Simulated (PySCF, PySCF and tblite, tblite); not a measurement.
# C₅H₉Br: conformers and averaged spectra

Which conformers does C₅H₉Br (`BrC1CCCC1`) populate, and what do their averaged NMR parameters look like?

Programs: PySCF 2.14.0 with density-fitted response routines of our own, and tblite 0.8.0. All values are computed, except where a source is named. Atoms count from 0 throughout.

## 1. The starting structure

15 atoms, charge 0, multiplicity 1; geometry from: MMFF94s geometry.

Bonds of the start (Å): Br0–C1 1.95, C1–C2 1.52, C1–C5 1.51, C1–H6 1.10, C2–C3 1.54, C2–H7 1.09, C2–H8 1.10, C3–C4 1.52, C3–H10 1.10, C3–H9 1.09, C4–C5 1.52, C4–H11 1.10, C4–H12 1.10, C5–H13 1.10, C5–H14 1.11.

## 2. GFN2-xTB relaxation, conformer 1

The job: settings as JSON, then the geometry in Å.

```
{"job": {"xc": "GFN2-xTB", "basis": "xTB", "kind": "relax"}, "charge": 0, "multiplicity": 1}
Br     2.015200    -0.567000    -1.585700
C      1.250000    -0.042300     0.130300
C      0.271700    -1.091900     0.629300
C     -1.053300    -0.732900    -0.077000
C     -0.954000     0.730300    -0.459200
C      0.413300     1.212300     0.001100
H      2.106900     0.080900     0.810500
H      0.572700    -2.116900     0.435300
H      0.133600    -0.986600     1.711100
H     -1.195200    -1.360900    -0.957800
H     -1.911200    -0.926800     0.587500
H     -1.046400     0.827800    -1.552900
H     -1.760900     1.328900    -0.009800
H      0.847200     1.960500    -0.675600
H      0.306000     1.692600     0.990800
```

Run with:

```sh
OMP_NUM_THREADS=1 python ens_run.py task.json out
```

This one command runs the whole study; its stages follow in the order run.

The program printed:

```text
step      E/eV     max force
  0    -527.68660    1.037
  1    -527.71784    0.310
  2    -527.72126    0.196
  3    -527.72505    0.088
  4    -527.72594    0.092
  5    -527.72739    0.087
  6    -527.72794    0.062
  7    -527.72839    0.061
  8    -527.72875    0.067
  9    -527.72923    0.066
 10    -527.72969    0.052
 11    -527.73014    0.067
 12    -527.73067    0.071
 13    -527.73139    0.085
 14    -527.73226    0.084
 15    -527.73308    0.070
 16    -527.73370    0.054
 17    -527.73411    0.046
 18    -527.73441    0.049
 19    -527.73464    0.048
 20    -527.73485    0.043
 21    -527.73509    0.053
 22    -527.73540    0.065
 23    -527.73568    0.051
 24    -527.73587    0.031
 25    -527.73587    0.031
 26    -527.73594    0.027
 27    -527.73611    0.019
 28    -527.73613    0.015
 29    -527.73617    0.014
 30    -527.73619    0.011
 31    -527.73620    0.009
 32    -527.73621    0.009
 33    -527.73622    0.008
 34    -527.73623    0.010
 35    -527.73624    0.008
 36    -527.73624    0.005
 37    -527.73625    0.004
 38    -527.73625    0.005
 39    -527.73625    0.005
 40    -527.73626    0.003
```

Relaxing gained 0.050 eV and moved the atoms by 0.06 Å on average (rms).

**GFN2-xTB relaxation, conformer 2**

The job: settings as JSON, then the geometry in Å.

```
{"job": {"xc": "GFN2-xTB", "basis": "xTB", "kind": "relax"}, "charge": 0, "multiplicity": 1}
Br    -2.822800    -0.983300    -0.000800
C     -1.050800    -0.412300     0.463800
C     -0.754200     0.995900     0.012900
C      0.759500     1.085400    -0.011000
C      1.256900    -0.361700    -0.160500
C      0.004600    -1.234200    -0.250200
H     -0.947200    -0.504900     1.556900
H     -1.140500     1.181700    -0.999100
H     -1.203500     1.750500     0.667500
H      1.115300     1.727100    -0.802000
H      1.125800     1.489300     0.941900
H      1.878400    -0.477900    -1.058300
H      1.862500    -0.641800     0.708000
H     -0.251100    -1.398500    -1.302400
H      0.162500    -2.207300     0.211400
```

The program printed:

```text
step      E/eV     max force
  0    -527.67315    1.018
  1    -527.69901    0.391
  2    -527.70670    0.233
  3    -527.71285    0.124
  4    -527.71425    0.105
  5    -527.71562    0.071
  6    -527.71621    0.052
  7    -527.71658    0.043
  8    -527.71680    0.043
  9    -527.71696    0.030
 10    -527.71696    0.030
 11    -527.71702    0.023
 12    -527.71711    0.020
 13    -527.71717    0.024
 14    -527.71728    0.033
 15    -527.71741    0.031
 16    -527.71756    0.031
 17    -527.71769    0.030
 18    -527.71780    0.027
 19    -527.71793    0.028
 20    -527.71806    0.031
 21    -527.71818    0.027
 22    -527.71826    0.019
 23    -527.71832    0.021
 24    -527.71837    0.022
 25    -527.71844    0.022
 26    -527.71852    0.023
 27    -527.71860    0.020
 28    -527.71866    0.017
 29    -527.71868    0.012
 30    -527.71870    0.008
 31    -527.71872    0.013
 32    -527.71874    0.013
 33    -527.71875    0.008
 34    -527.71876    0.005
 35    -527.71876    0.004
```

The energy fell by 0.046 eV, and the atoms moved 0.04 Å (root mean square).

## 3. DFT optimisation, start 1: PBE0-D3(BJ)/def2-SVP

The job: settings as JSON, then the geometry in Å.

```
{"job": {"kind": "geom", "xc": "PBE0", "basis": "def2-SVP", "d3": "d3bj", "grid": 1, "maxiter": 40}, "charge": 0, "multiplicity": 1}
Br     1.891689    -0.571077    -1.644676
C      1.240592    -0.043937     0.139395
C      0.254369    -1.076093     0.657348
C     -1.050908    -0.751512    -0.079419
C     -0.952757     0.734717    -0.480409
C      0.407476     1.221400     0.034374
H      2.137840     0.061607     0.748637
H      0.584850    -2.100508     0.490042
H      0.137445    -0.926859     1.733704
H     -1.140891    -1.375193    -0.968861
H     -1.916627    -0.945759     0.551755
H     -0.997946     0.834894    -1.564843
H     -1.765522     1.323562    -0.058360
H      0.855548     1.972159    -0.615348
H      0.310428     1.650588     1.034747
```

The program printed:

```text
step      E/eV     max force
  0    -75352.15603   0.5115
  1    -75352.18107   0.1173
  2    -75352.18153   0.0057
```

Run time: 29 s. Hardware: 1 thread of Arm Neoverse V2, shared host; peak memory 0.58 GiB.

The energy fell by 0.026 eV, and the atoms moved 0.02 Å (root mean square).

## 4. DFT optimisation, start 2: PBE0-D3(BJ)/def2-SVP

The job: settings as JSON, then the geometry in Å.

```
{"job": {"kind": "geom", "xc": "PBE0", "basis": "def2-SVP", "d3": "d3bj", "grid": 1, "maxiter": 40}, "charge": 0, "multiplicity": 1}
Br    -2.859656    -0.996050     0.061119
C     -1.035250    -0.411235     0.465291
C     -0.760523     1.008941    -0.003690
C      0.771025     1.088103     0.007996
C      1.272903    -0.363324    -0.156552
C      0.015636    -1.234995    -0.262171
H     -0.931736    -0.500135     1.548360
H     -1.140593     1.135173    -1.019196
H     -1.227168     1.760162     0.632241
H      1.134606     1.734167    -0.789176
H      1.119373     1.501710     0.954472
H      1.901709    -0.475985    -1.038008
H      1.862827    -0.658060     0.711452
H     -0.277645    -1.355888    -1.306726
H      0.150079    -2.224593     0.172675
```

The program printed:

```text
step      E/eV     max force
  0    -75352.11325   0.6400
  1    -75352.14012   0.1244
  2    -75352.14064   0.0083
```

Wall time 28 s (1 thread of Arm Neoverse V2, shared host); peak memory 0.57 GiB.

Gain 0.027 eV; displacement 0.03 Å root mean square.

## 5. Shieldings, conformer 1: wB97X-D/pcSseg-1 in chloroform

The job: settings as JSON, then the geometry in Å.

```
{"job": {"xc": "wB97X-D", "basis": "pcSseg-1", "solvent": "chloroform", "kind": "nmr", "pop": true}, "charge": 0, "multiplicity": 1}
Br     1.903770    -0.572565    -1.650079
C      1.244210    -0.046142     0.131202
C      0.254270    -1.075749     0.650032
C     -1.057779    -0.753923    -0.080016
C     -0.958750     0.736960    -0.483905
C      0.406401     1.217647     0.029104
H      2.153830     0.057271     0.735406
H      0.596107    -2.112005     0.520815
H      0.146147    -0.899385     1.735094
H     -1.156153    -1.385800    -0.974667
H     -1.932036    -0.963058     0.553721
H     -1.007539     0.839906    -1.577718
H     -1.779101     1.342201    -0.071188
H      0.868821     1.997694    -0.591382
H      0.313387     1.624937     1.051667
```

The program printed:

```text
coarse grid: 55480 points
cycle   1  E = -2769.7877320664  dE = -3.989e-01  |g| = 6.981e-01  |ddm| = 3.363e+00
cycle   2  E = -2769.8058999388  dE = -1.817e-02  |g| = 3.239e-01  |ddm| = 4.503e-01
cycle   3  E = -2769.8174061786  dE = -1.151e-02  |g| = 8.187e-02  |ddm| = 2.127e-01
cycle   4  E = -2769.8188849336  dE = -1.479e-03  |g| = 2.011e-02  |ddm| = 7.195e-02
cycle   5  E = -2769.8189677932  dE = -8.286e-05  |g| = 4.962e-03  |ddm| = 1.939e-02
cycle   6  E = -2769.8189740248  dE = -6.232e-06  |g| = 1.379e-03  |ddm| = 9.218e-03
final grid: 117464 points
cycle   7  E = -2769.8185564242  dE = -1.851e-06  |g| = 1.400e-03  |ddm| = 4.517e-03
cycle   8  E = -2769.8185564852  dE = -6.107e-08  |g| = 1.309e-03  |ddm| = 2.029e-03
cycle   9  E = -2769.8185567084  dE = -2.231e-07  |g| = 7.756e-05  |ddm| = 9.045e-04
cycle  10  E = -2769.8185567109  dE = -2.541e-09  |g| = 5.249e-05  |ddm| = 2.003e-04
cycle  11  E = -2769.8185567117  dE = -8.495e-10  |g| = 7.645e-06  |ddm| = 8.776e-05
converged SCF energy = -2769.8185567117

GIAO shielding tensors (ppm)
atom      isotropic    diamagn.    paramagn.     s11        s22        s33       span
  0 Br    2238.789    3124.121    -885.333   1561.593   2139.020   3015.752   1454.160
  1 C      117.934     247.076    -129.142     92.231    120.712    140.860     48.629
  2 C      144.410     246.251    -101.840    123.634    139.519    170.078     46.445
  3 C      162.071     245.673     -83.603    133.319    171.894    180.999     47.680
  4 C      162.068     245.674     -83.607    133.327    171.893    180.983     47.656
  5 C      144.409     246.256    -101.847    123.623    139.525    170.078     46.455
  6 H       26.963      29.752      -2.789     20.733     26.151     34.005     13.272
  7 H       29.458      29.272       0.186     24.723     27.820     35.830     11.107
  8 H       29.581      29.706      -0.125     24.418     26.933     37.391     12.973
  9 H       29.416      29.077       0.339     25.726     26.813     35.709      9.983
 10 H       29.660      28.792       0.868     24.427     27.078     37.477     13.050
 11 H       29.415      29.078       0.337     25.726     26.816     35.705      9.980
 12 H       29.661      28.790       0.871     24.427     27.079     37.477     13.050
 13 H       29.459      29.271       0.188     24.726     27.817     35.834     11.108
 14 H       29.580      29.704      -0.124     24.417     26.932     37.390     12.972
```

Run time: 28 s. Hardware: 1 thread of Arm Neoverse V2, shared host; peak memory 1 GiB.

In short: HOMO -9.71 eV, LUMO 2.00 eV; dipole 2.84 D.

## 6. Single-point energy, conformer 1: B3LYP/def2-TZVP in chloroform

Changed since step 5:

```diff
@@ -1,2 +1,2 @@
-{"job": {"xc": "wB97X-D", "basis": "pcSseg-1", "solvent": "chloroform", "kind": "nmr", "pop": true}, "charge": 0, "multiplicity": 1}
+{"job": {"xc": "B3LYP", "basis": "def2-TZVP", "solvent": "chloroform", "kind": "sp"}, "charge": 0, "multiplicity": 1}
 Br     1.903770    -0.572565    -1.650079
```

The program printed:

```text
coarse grid: 55480 points
cycle   1  E = -2770.1731355936  dE = -5.543e-01  |g| = 4.736e-01  |ddm| = 2.856e+00
cycle   2  E = -2770.1556783658  dE =  1.746e-02  |g| = 5.127e-01  |ddm| = 7.561e-01
cycle   3  E = -2770.2152273645  dE = -5.955e-02  |g| = 8.978e-02  |ddm| = 4.643e-01
cycle   4  E = -2770.2169656983  dE = -1.738e-03  |g| = 2.371e-02  |ddm| = 9.105e-02
cycle   5  E = -2770.2170671216  dE = -1.014e-04  |g| = 1.320e-02  |ddm| = 2.580e-02
cycle   6  E = -2770.2171071005  dE = -3.998e-05  |g| = 8.943e-04  |ddm| = 9.489e-03
cycle   7  E = -2770.2171072368  dE = -1.363e-07  |g| = 3.816e-04  |ddm| = 1.133e-03
final grid: 117464 points
cycle   8  E = -2770.2170815794  dE = -1.093e-07  |g| = 4.851e-04  |ddm| = 6.793e-03
cycle   9  E = -2770.2170815464  dE =  3.293e-08  |g| = 6.257e-04  |ddm| = 8.779e-04
cycle  10  E = -2770.2170816288  dE = -8.243e-08  |g| = 4.431e-05  |ddm| = 4.505e-04
cycle  11  E = -2770.2170816293  dE = -4.607e-10  |g| = 1.165e-05  |ddm| = 4.481e-05
converged SCF energy = -2770.2170816293
```

Run time: 20 s. Hardware: 1 thread of Arm Neoverse V2, shared host; peak memory 1.1 GiB.

Key values: HOMO -7.54 eV, LUMO -0.09 eV; dipole 2.93 D.

## 7. Shieldings, conformer 2: wB97X-D/pcSseg-1 in chloroform

The job: settings as JSON, then the geometry in Å.

```
{"job": {"xc": "wB97X-D", "basis": "pcSseg-1", "solvent": "chloroform", "kind": "nmr", "pop": false}, "charge": 0, "multiplicity": 1}
Br    -2.858180    -1.000042     0.115056
C     -1.036330    -0.408859     0.456688
C     -0.761437     1.010013    -0.014221
C      0.771503     1.090900     0.016727
C      1.275554    -0.365455    -0.157909
C      0.014729    -1.236146    -0.265987
H     -0.917707    -0.489741     1.547606
H     -1.139264     1.116328    -1.044127
H     -1.260678     1.772075     0.600864
H      1.154594     1.765140    -0.763086
H      1.113898     1.501183     0.979157
H      1.920634    -0.483360    -1.040679
H      1.879211    -0.668506     0.711175
H     -0.293167    -1.350765    -1.317938
H      0.132228    -2.244774     0.154760
```

The program printed:

```text
coarse grid: 55480 points
cycle   1  E = -2769.7878436306  dE = -3.912e-01  |g| = 6.973e-01  |ddm| = 3.394e+00
cycle   2  E = -2769.8049769955  dE = -1.713e-02  |g| = 3.257e-01  |ddm| = 4.330e-01
cycle   3  E = -2769.8158235004  dE = -1.085e-02  |g| = 8.071e-02  |ddm| = 2.094e-01
cycle   4  E = -2769.8171869633  dE = -1.363e-03  |g| = 1.852e-02  |ddm| = 6.985e-02
cycle   5  E = -2769.8172602854  dE = -7.332e-05  |g| = 4.928e-03  |ddm| = 1.900e-02
cycle   6  E = -2769.8172661383  dE = -5.853e-06  |g| = 1.351e-03  |ddm| = 8.942e-03
final grid: 117464 points
cycle   7  E = -2769.8172006027  dE = -1.417e-06  |g| = 1.425e-03  |ddm| = 4.482e-03
cycle   8  E = -2769.8172006616  dE = -5.885e-08  |g| = 1.327e-03  |ddm| = 1.955e-03
cycle   9  E = -2769.8172008688  dE = -2.073e-07  |g| = 7.625e-05  |ddm| = 9.094e-04
cycle  10  E = -2769.8172008712  dE = -2.385e-09  |g| = 5.012e-05  |ddm| = 1.776e-04
cycle  11  E = -2769.8172008720  dE = -8.035e-10  |g| = 7.595e-06  |ddm| = 8.938e-05
converged SCF energy = -2769.8172008720

GIAO shielding tensors (ppm)
atom      isotropic    diamagn.    paramagn.     s11        s22        s33       span
  0 Br    2279.078    3122.006    -842.929   1825.546   1985.346   3026.341   1200.795
  1 C      126.722     245.428    -118.706     88.120    128.382    163.662     75.542
  2 C      144.475     246.860    -102.385    114.854    145.602    172.969     58.115
  3 C      161.364     246.431     -85.067    134.898    171.899    177.296     42.398
  4 C      161.480     246.417     -84.938    134.854    172.146    177.439     42.585
  5 C      144.606     246.836    -102.231    114.774    145.759    173.284     58.510
  6 H       27.792      29.772      -1.981     21.757     28.582     33.036     11.279
  7 H       29.870      29.879      -0.009     24.597     30.616     34.397      9.801
  8 H       29.308      29.202       0.105     24.286     28.378     35.260     10.974
  9 H       29.637      29.015       0.621     24.779     27.058     37.073     12.294
 10 H       29.816      29.592       0.224     24.672     27.559     37.218     12.546
 11 H       29.639      29.031       0.608     24.770     27.081     37.066     12.295
 12 H       29.810      29.567       0.243     24.654     27.550     37.227     12.573
 13 H       29.868      29.872      -0.005     24.552     30.651     34.401      9.849
 14 H       29.301      29.193       0.108     24.276     28.377     35.251     10.976
```

Run time: 26 s. Hardware: 1 thread of Arm Neoverse V2, shared host; peak memory 1.4 GiB.

Key values: HOMO -9.69 eV, LUMO 2.03 eV; dipole 2.83 D.

## 8. Single-point energy, conformer 2: B3LYP/def2-TZVP in chloroform

Changed since step 7:

```diff
@@ -1,2 +1,2 @@
-{"job": {"xc": "wB97X-D", "basis": "pcSseg-1", "solvent": "chloroform", "kind": "nmr", "pop": false}, "charge": 0, "multiplicity": 1}
+{"job": {"xc": "B3LYP", "basis": "def2-TZVP", "solvent": "chloroform", "kind": "sp"}, "charge": 0, "multiplicity": 1}
 Br    -2.858180    -1.000042     0.115056
```

The program printed:

```text
coarse grid: 55480 points
cycle   1  E = -2770.1738713919  dE = -5.466e-01  |g| = 4.731e-01  |ddm| = 2.830e+00
cycle   2  E = -2770.1553429657  dE =  1.853e-02  |g| = 5.168e-01  |ddm| = 7.490e-01
cycle   3  E = -2770.2150163015  dE = -5.967e-02  |g| = 8.888e-02  |ddm| = 4.554e-01
cycle   4  E = -2770.2168340587  dE = -1.818e-03  |g| = 2.413e-02  |ddm| = 1.001e-01
cycle   5  E = -2770.2169449189  dE = -1.109e-04  |g| = 1.285e-02  |ddm| = 2.686e-02
cycle   6  E = -2770.2169814060  dE = -3.649e-05  |g| = 8.593e-04  |ddm| = 8.943e-03
cycle   7  E = -2770.2169815400  dE = -1.341e-07  |g| = 4.302e-04  |ddm| = 1.062e-03
final grid: 117464 points
cycle   8  E = -2770.2169561548  dE = -1.010e-07  |g| = 5.398e-04  |ddm| = 6.170e-03
cycle   9  E = -2770.2169561006  dE =  5.420e-08  |g| = 7.158e-04  |ddm| = 9.309e-04
cycle  10  E = -2770.2169562229  dE = -1.223e-07  |g| = 6.106e-05  |ddm| = 5.102e-04
cycle  11  E = -2770.2169562237  dE = -7.763e-10  |g| = 8.544e-06  |ddm| = 5.157e-05
converged SCF energy = -2770.2169562237
```

Run time: 20 s. Hardware: 1 thread of Arm Neoverse V2, shared host; peak memory 1.2 GiB.

Key values: HOMO -7.53 eV, LUMO -0.08 eV; dipole 2.96 D.

## 9. Couplings, conformer 1: B3LYP/pcSseg-1+pcJ-1

The job: settings as JSON, then the geometry in Å.

```
{"job": {"xc": "B3LYP", "basis": {"default": "pcSseg-1", "H": "pcJ-1"}, "nuclei": ["H", "F", "P", "Si", "B"], "kind": "j"}, "charge": 0, "multiplicity": 1}
Br     1.903770    -0.572565    -1.650079
C      1.244210    -0.046142     0.131202
C      0.254270    -1.075749     0.650032
C     -1.057779    -0.753923    -0.080016
C     -0.958750     0.736960    -0.483905
C      0.406401     1.217647     0.029104
H      2.153830     0.057271     0.735406
H      0.596107    -2.112005     0.520815
H      0.146147    -0.899385     1.735094
H     -1.156153    -1.385800    -0.974667
H     -1.932036    -0.963058     0.553721
H     -1.007539     0.839906    -1.577718
H     -1.779101     1.342201    -0.071188
H      0.868821     1.997694    -0.591382
H      0.313387     1.624937     1.051667
```

The program printed:

```text
coarse grid: 55480 points
cycle   1  E = -2769.8161868574  dE = -7.030e-01  |g| = 7.944e-01  |ddm| = 3.046e+00
cycle   2  E = -2769.8035623497  dE =  1.262e-02  |g| = 5.763e-01  |ddm| = 7.341e-01
cycle   3  E = -2769.8544298188  dE = -5.087e-02  |g| = 1.984e-01  |ddm| = 5.725e-01
cycle   4  E = -2769.8639051377  dE = -9.475e-03  |g| = 3.690e-02  |ddm| = 2.104e-01
cycle   5  E = -2769.8641421739  dE = -2.370e-04  |g| = 1.674e-02  |ddm| = 4.700e-02
cycle   6  E = -2769.8642110849  dE = -6.891e-05  |g| = 1.829e-03  |ddm| = 1.504e-02
cycle   7  E = -2769.8642115604  dE = -4.755e-07  |g| = 6.100e-04  |ddm| = 2.245e-03
final grid: 117464 points
cycle   8  E = -2769.8641692916  dE = -3.819e-08  |g| = 7.721e-04  |ddm| = 2.606e-03
cycle   9  E = -2769.8641692214  dE =  7.014e-08  |g| = 9.903e-04  |ddm| = 1.662e-03
cycle  10  E = -2769.8641693988  dE = -1.774e-07  |g| = 8.939e-05  |ddm| = 9.133e-04
cycle  11  E = -2769.8641694007  dE = -1.921e-09  |g| = 1.644e-05  |ddm| = 8.922e-05
cycle  12  E = -2769.8641694008  dE = -6.548e-11  |g| = 5.520e-06  |ddm| = 2.423e-05
converged SCF energy = -2769.8641694008

Indirect spin-spin couplings (Hz)
  i      j    bonds     total        FC       PSO       DSO        SD
  6 H    7 H    3      1.087     0.781     0.579    -0.274         -
  6 H    8 H    3      5.093     4.668    -0.121     0.546         -
  6 H    9 H    4     -0.977    -0.698     1.503    -1.782         -
  6 H   10 H    4      0.534     0.653     1.468    -1.586         -
  6 H   11 H    4     -0.977    -0.698     1.503    -1.782         -
  6 H   12 H    4      0.535     0.653     1.468    -1.587         -
  6 H   13 H    3      1.088     0.782     0.578    -0.273         -
  6 H   14 H    3      5.089     4.664    -0.121     0.546         -
  7 H    8 H    2    -15.279   -15.591     1.905    -1.593         -
  7 H    9 H    3      9.470     9.096    -0.315     0.690         -
  7 H   10 H    3      0.783     0.790     1.007    -1.014         -
  7 H   11 H    4     -0.164    -0.010     1.161    -1.315         -
  7 H   12 H    4     -0.702    -0.537     1.610    -1.775         -
  7 H   13 H    4      2.287     2.594     1.633    -1.940         -
  8 H    9 H    3     12.559    12.739     2.050    -2.230         -
  8 H   10 H    3     11.098    10.956    -0.303     0.445         -
  8 H   11 H    4     -0.667    -0.491     1.636    -1.812         -
  8 H   12 H    4     -0.337    -0.282     0.450    -0.506         -
  8 H   14 H    4      1.055     0.763    -1.047     1.339         -
  9 H   10 H    2    -14.654   -14.848     1.983    -1.789         -
  9 H   11 H    3     14.916    14.523    -0.701     1.095         -
  9 H   12 H    3      5.218     5.366     1.590    -1.738         -
  9 H   13 H    4     -0.163    -0.009     1.162    -1.316         -
  9 H   14 H    4     -0.668    -0.492     1.636    -1.812         -
 10 H   11 H    3      5.232     5.380     1.591    -1.740         -
 10 H   12 H    3     11.702    11.581    -0.319     0.440         -
 10 H   13 H    4     -0.703    -0.537     1.609    -1.775         -
 10 H   14 H    4     -0.337    -0.282     0.449    -0.504         -
 11 H   12 H    2    -14.638   -14.832     1.984    -1.790         -
 11 H   13 H    3      9.463     9.088    -0.315     0.689         -
 11 H   14 H    3     12.565    12.745     2.051    -2.230         -
 12 H   13 H    3      0.780     0.787     1.006    -1.014         -
 12 H   14 H    3     11.087    10.945    -0.302     0.444         -
 13 H   14 H    2    -15.283   -15.595     1.905    -1.593         -
```

Run time: 38 s. Hardware: 1 thread of Arm Neoverse V2, shared host; peak memory 1.1 GiB.

Key values: HOMO -7.38 eV, LUMO -0.02 eV; dipole 2.13 D.

(Part 1 of 2 ends here.)
